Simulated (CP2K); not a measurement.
**BSiH4O2F (SMILES OB(F)O[SiH3]) at 4 levels**

Aim: a comparison of 4 runs (PM3, GFN2-xTB, PM6, GFN1-xTB) of BSiH4O2F. 

Program for the calculation: CP2K 2026.2.

3 further runs of the same task are left out: 2 that didn't finish, 1 set aside as unsound or not needed.

## (1) Starting point

BSiH4O2F has 9 atoms, charge 0, and is taken as a singlet. As SMILES, `OB(F)O[SiH3]`. The Si5–H8 distance was set to 2.225 Å, away from the relaxed value. At this shape a bond of the SMILES string is far longer than usual.

Bond lengths: O1–B2 1.358 Å, B2–F3 1.335 Å, B2–O4 1.348 Å, O4–Si5 1.655 Å, O1–H6 0.960 Å, Si5–H7 1.481 Å, Si5–H9 1.484 Å. Angles: O1–B2–F3 120.1°, O1–B2–O4 121.1°, F3–B2–O4 118.8°, B2–O4–Si5 131.9°, B2–O1–H6 113.4°, O4–Si5–H7 106.4°, O4–Si5–H9 110.1°, H7–Si5–H9 110.1°. A long bond or contact: Si5–H8 2.225 Å.

## (2) A single-point energy at PM3 (run 1)

The input, molecule.pdb:

```
HETATM    1 O    MOL A   1      -1.224   0.713   1.005  1.00  0.00           O
HETATM    2 B    MOL A   1      -0.006   1.313   0.964  1.00  0.00           B
HETATM    3 F    MOL A   1       0.113   2.607   1.269  1.00  0.00           F
HETATM    4 O    MOL A   1       1.099   0.623   0.618  1.00  0.00           O
HETATM    5 Si   MOL A   1       1.324  -0.959   0.186  1.00  0.00          SI
HETATM    6 H    MOL A   1      -1.933   1.306   1.265  1.00  0.00           H
HETATM    7 H    MOL A   1       2.772  -1.118  -0.080  1.00  0.00           H
HETATM    8 H    MOL A   1       0.154  -1.428  -1.648  1.00  0.00           H
HETATM    9 H    MOL A   1       0.908  -1.855   1.293  1.00  0.00           H
END
```

The input, molecule.inp:

```
&FORCE_EVAL
 METHOD QS
 &DFT
  ! Quickstep
  &QS
   METHOD PM3
   EPS_DEFAULT 1.0E-10
   &SE
    &COULOMB
     CUTOFF [angstrom] 50
     RC_RANGE [angstrom] 0
    &END COULOMB
    &EXCHANGE
     CUTOFF [angstrom] 50
     RC_RANGE [angstrom] 0
    &END EXCHANGE
   &END SE
  &END QS
  ! cluster boundary conditions
  &POISSON
   PERIODIC NONE
   POISSON_SOLVER ANALYTIC
  &END POISSON
  ! self-consistent field
  &SCF
   SCF_GUESS ATOMIC
   EPS_SCF 1.0E-06
   MAX_SCF 150
   ADDED_MOS 8
   &DIAGONALIZATION
    ALGORITHM STANDARD
   &END DIAGONALIZATION
   &MIXING
    METHOD DIRECT_P_MIXING
    ALPHA 0.4
   &END MIXING
  &END SCF
  &PRINT
   &MOMENTS
    PERIODIC F
    REFERENCE COM
    MAX_MOMENT 1
   &END MOMENTS
   &MO ON
    ENERGIES T
    OCCUPATION_NUMBERS T
    NDIGITS 6
    &EACH
     QS_SCF 0
    &END EACH
    ADD_LAST NUMERIC
   &END MO
   &HIRSHFELD OFF
   &END HIRSHFELD
  &END PRINT
 &END DFT
 &SUBSYS
  &CELL
   ABC 12.7 12.5 10.9
   PERIODIC NONE
  &END CELL
  &TOPOLOGY
   COORD_FILE_NAME molecule.pdb
   COORD_FILE_FORMAT PDB
   CONN_FILE_FORMAT OFF
   &CENTER_COORDINATES
   &END CENTER_COORDINATES
  &END TOPOLOGY
 &END SUBSYS
&END FORCE_EVAL
&GLOBAL
 PROJECT_NAME molecule
 RUN_TYPE ENERGY
 PRINT_LEVEL MEDIUM
&END GLOBAL
```

Launch:

```bash
OMP_NUM_THREADS=1 cp2k.psmp -i molecule.inp -o molecule.out
```

What it wrote:

```text
CP2K| version string:                                       CP2K version 2026.2
[...]
 GLOBAL| Method name                                                        CP2K
[...]
 GLOBAL| Run type                                                         ENERGY
[...]
                             - Atoms:                                          9
[...]
                             - Spherical basis functions:                     24
[...]
 Number of electrons:                                                         30
[...]
     1 P_Mix/Diag. 0.40E+00    0.0     0.78161207       -39.4523397368 -3.95E+01
[...]
    16 DIIS/Diag.  0.11E-06    0.0     0.00000021       -44.9379587772 -3.02E-12
  *** SCF run converged in    16 steps ***
  Core-core repulsion energy [eV]:                           2010.98552587692325
  Core Hamiltonian energy [eV]:                             -2043.33551250484470
  Two-electron integral energy [eV]:                        -2380.94811877793518
  Electronic energy [eV]:                                   -3233.80957189381252
  Total energy [eV]:                                        -1222.82404601688904
  Atomic reference energy [eV]:                              1213.99967470916818
  Heat of formation [kcal/mol]:                              -203.49485275099062
[...]
 SE_DIPOLE| Moment [Debye]          0.50522693       0.85782225      -0.24106913
 SE_DIPOLE| Derivative [a.u.]       0.00000000       0.00000000       0.00000000
 ENERGY| Total FORCE_EVAL ( QS ) energy [hartree]            -44.937958777214575
[...]
```

It took 1.4 s on 1 thread of Intel Xeon at 2.70GHz, shared host; peak memory 0.18 GiB.

## (3) A single-point energy at GFN2-xTB (run 2)

The input, job.inp:

```
&GLOBAL
    PROJECT job
    RUN_TYPE ENERGY
    PRINT_LEVEL MEDIUM
&END GLOBAL

&FORCE_EVAL
    METHOD Quickstep
    &DFT
        CHARGE 0
        MULTIPLICITY 1
        &QS
            METHOD XTB
            EPS_DEFAULT 1.0E-10
            &XTB
                GFN_TYPE TBLITE
                &TBLITE
                    METHOD GFN2
                &END TBLITE
                CHECK_ATOMIC_CHARGES F
            &END XTB
        &END QS
        &POISSON
            PERIODIC NONE
            POISSON_SOLVER ANALYTIC
        &END POISSON
        &SCF
            SCF_GUESS ATOMIC
            EPS_SCF 1.0E-07
            MAX_SCF 150
            ADDED_MOS 8
            &DIAGONALIZATION
                ALGORITHM STANDARD
            &END DIAGONALIZATION
            &MIXING
                METHOD DIRECT_P_MIXING
                ALPHA 0.4
            &END MIXING
        &END SCF
        &PRINT
            &MOMENTS
                PERIODIC F
                REFERENCE COM
                MAX_MOMENT 1
            &END MOMENTS
            &MO ON
                ENERGIES T
                OCCUPATION_NUMBERS T
                NDIGITS 6
                &EACH
                    QS_SCF 0
                &END EACH
                ADD_LAST NUMERIC
            &END MO
            &HIRSHFELD OFF
            &END HIRSHFELD
        &END PRINT
    &END DFT
    &SUBSYS
        &CELL
            ABC [angstrom] 12.7 12.5 10.9
            PERIODIC NONE
        &END CELL
        &COORD
            SCALED T
            O    0.37056693   0.52694400   0.60850303
            B    0.46652756   0.57497600   0.60471404
            F    0.47582677   0.67847200   0.63271404
            O    0.55348031   0.51976000   0.57292505
            Si   0.57122047   0.39321600   0.53336541
            H    0.31478740   0.57440000   0.63236541
            H    0.68521260   0.38049600   0.50897092
            H    0.47913165   0.35569272   0.36509330
            H    0.53846457   0.32152800   0.63490670
        &END COORD
    &END SUBSYS
&END FORCE_EVAL
```

Launch:

```bash
OMP_NUM_THREADS=1 cp2k.psmp job.inp > job.out
```

What it wrote:

```text
CP2K| version string:                                       CP2K version 2026.2
[...]
 GLOBAL| Method name                                                        CP2K
[...]
 GLOBAL| Run type                                                         ENERGY
[...]
                             - Atoms:                                          9
[...]
                             - Spherical basis functions:                     29
[...]
 Number of electrons:                                                         30
[...]
  *** SCF run converged in    21 steps ***
[...]
  Fermi energy:                                                -0.28945520803823
[...]
 TB_DIPOLE| Moment [Debye]         -0.07736806      -1.68943128       0.90267435
 TB_DIPOLE| Derivative [a.u.]       0.00000000       0.00000000       0.00000000
[...]
 ENERGY| Total FORCE_EVAL ( QS ) energy [hartree]            -18.011449757241557
[...]
```

It took 1.2 s on 1 thread of Intel Xeon at 2.70GHz, shared host; peak memory 0.19 GiB.

Run 3 isn't shown in full; the table further down has it.

## (4) A single-point energy at GFN1-xTB (run 4)

The input, calc.inp:

```
&GLOBAL
    PROJECT calc
    RUN_TYPE ENERGY
    PRINT_LEVEL MEDIUM
&END GLOBAL

&FORCE_EVAL
    METHOD QUICKSTEP
    &DFT
        &QS
            METHOD XTB
            EPS_DEFAULT 1.0E-10
            &XTB
                GFN_TYPE 1
                CHECK_ATOMIC_CHARGES F
            &END XTB
        &END QS
        ! cluster boundary conditions
        &POISSON
            PERIODIC NONE
            POISSON_SOLVER ANALYTIC
        &END POISSON
        &SCF
            SCF_GUESS ATOMIC
            EPS_SCF 1.0E-07
            MAX_SCF 100
            ADDED_MOS 8
            &DIAGONALIZATION
                ALGORITHM STANDARD
            &END DIAGONALIZATION
            &MIXING
                METHOD BROYDEN_MIXING
                ALPHA 0.3
                NBUFFER 8
            &END MIXING
            &SMEAR ON
                METHOD FERMI_DIRAC
                ELECTRONIC_TEMPERATURE [K] 300
            &END SMEAR
        &END SCF
        ! extra output
        &PRINT
            &MOMENTS
                PERIODIC F
                REFERENCE COM
                MAX_MOMENT 1
            &END MOMENTS
            &MO ON
                ENERGIES T
                OCCUPATION_NUMBERS T
                NDIGITS 6
                &EACH
                    QS_SCF 0
                &END EACH
                ADD_LAST NUMERIC
            &END MO
            &HIRSHFELD OFF
            &END HIRSHFELD
        &END PRINT
    &END DFT
    &SUBSYS
        &CELL
            ABC 16.7 16.5 14.9
            PERIODIC NONE
        &END CELL
        &COORD
            O      6.706200     8.586800     8.632683
            B      7.924900     9.187200     8.591383
            F      8.043000    10.480900     8.896583
            O      9.029200     8.497000     8.244883
            Si     9.254500     6.915200     7.813683
            H      5.997800     9.180000     8.892783
            H     10.702200     6.756200     7.547783
            H      8.084972     6.446159     5.979517
            H      8.838500     6.019100     8.920483
        &END COORD
    &END SUBSYS
&END FORCE_EVAL
```

Launch:

```bash
OMP_NUM_THREADS=1 cp2k.psmp -i calc.inp -o calc.out
```

What it wrote:

```text
CP2K| version string:                                       CP2K version 2026.2
[...]
 GLOBAL| Method name                                                        CP2K
[...]
 GLOBAL| Run type                                                         ENERGY
[...]
                             - Atoms:                                          9
[...]
                             - Spherical basis functions:                     33
[...]
 Number of electrons:                                                         30
[...]
     1 NoMix/Diag. 0.30E+00    0.0     1.13769296       -19.7901968733 -1.98E+01
[...]
    52 Broy./Diag. 0.30E+00    0.0     0.00000006       -20.1171367427 -3.62E-07
  *** SCF run converged in    52 steps ***
[...]
  Fermi energy:                                                -0.26442858470922
[...]
 TB_DIPOLE| Moment [Debye]         -0.80291992      -0.34831245       1.09028479
 TB_DIPOLE| Derivative [a.u.]       0.00000000       0.00000000       0.00000000
[...]
 ENERGY| Total FORCE_EVAL ( QS ) energy [hartree]            -20.117136742691041
[...]
```

Run time: 1.3 s. Hardware: 1 thread of Intel Xeon at 2.70GHz, shared host; peak memory 0.19 GiB.

## (5) The series

```csv
run,level,SCF convergence threshold,smearing temperature,energy (Eh),dipole moment (D),HOMO energy (eV),LUMO energy (eV),wall time
1,PM3,1e-06,–,-44.937959,1.02,-9.47,-0.20,1.4 s
2,GFN2-xTB,1e-07,300,-18.011450,1.92,-10.48,-6.98,1.2 s
3,PM6,1e-06,–,-45.555000,1.58,–,–,1.6 s
4,GFN1-xTB,1e-07,300,-20.117137,1.40,-11.22,-6.30,1.3 s
```

## (6) Results

```
                                        quantity         value
                             run 4: total energy  -20.11714 Eh
run 4: dipole moment (from atomic charges alone)        1.40 D
                              run 4: HOMO energy     -11.22 eV
                              run 4: LUMO energy      -6.30 eV
                            run 4: HOMO–LUMO gap       4.93 eV
                        run 4: dispersion energy  -6.87 kJ/mol
```

The dipole moment (its size) runs from 1.02 D (PM3) to 1.92 D (GFN2-xTB). Some of these are taken from atomic charges alone. Over runs 1, 2, 4 the HOMO–LUMO gap runs from 3.50 eV (GFN2-xTB) to 9.27 eV (PM3). Force-field and semi-empirical energies have zeros of their own, so their totals don't compare. All runs together took 5.6 s, the longest 1.6 s.
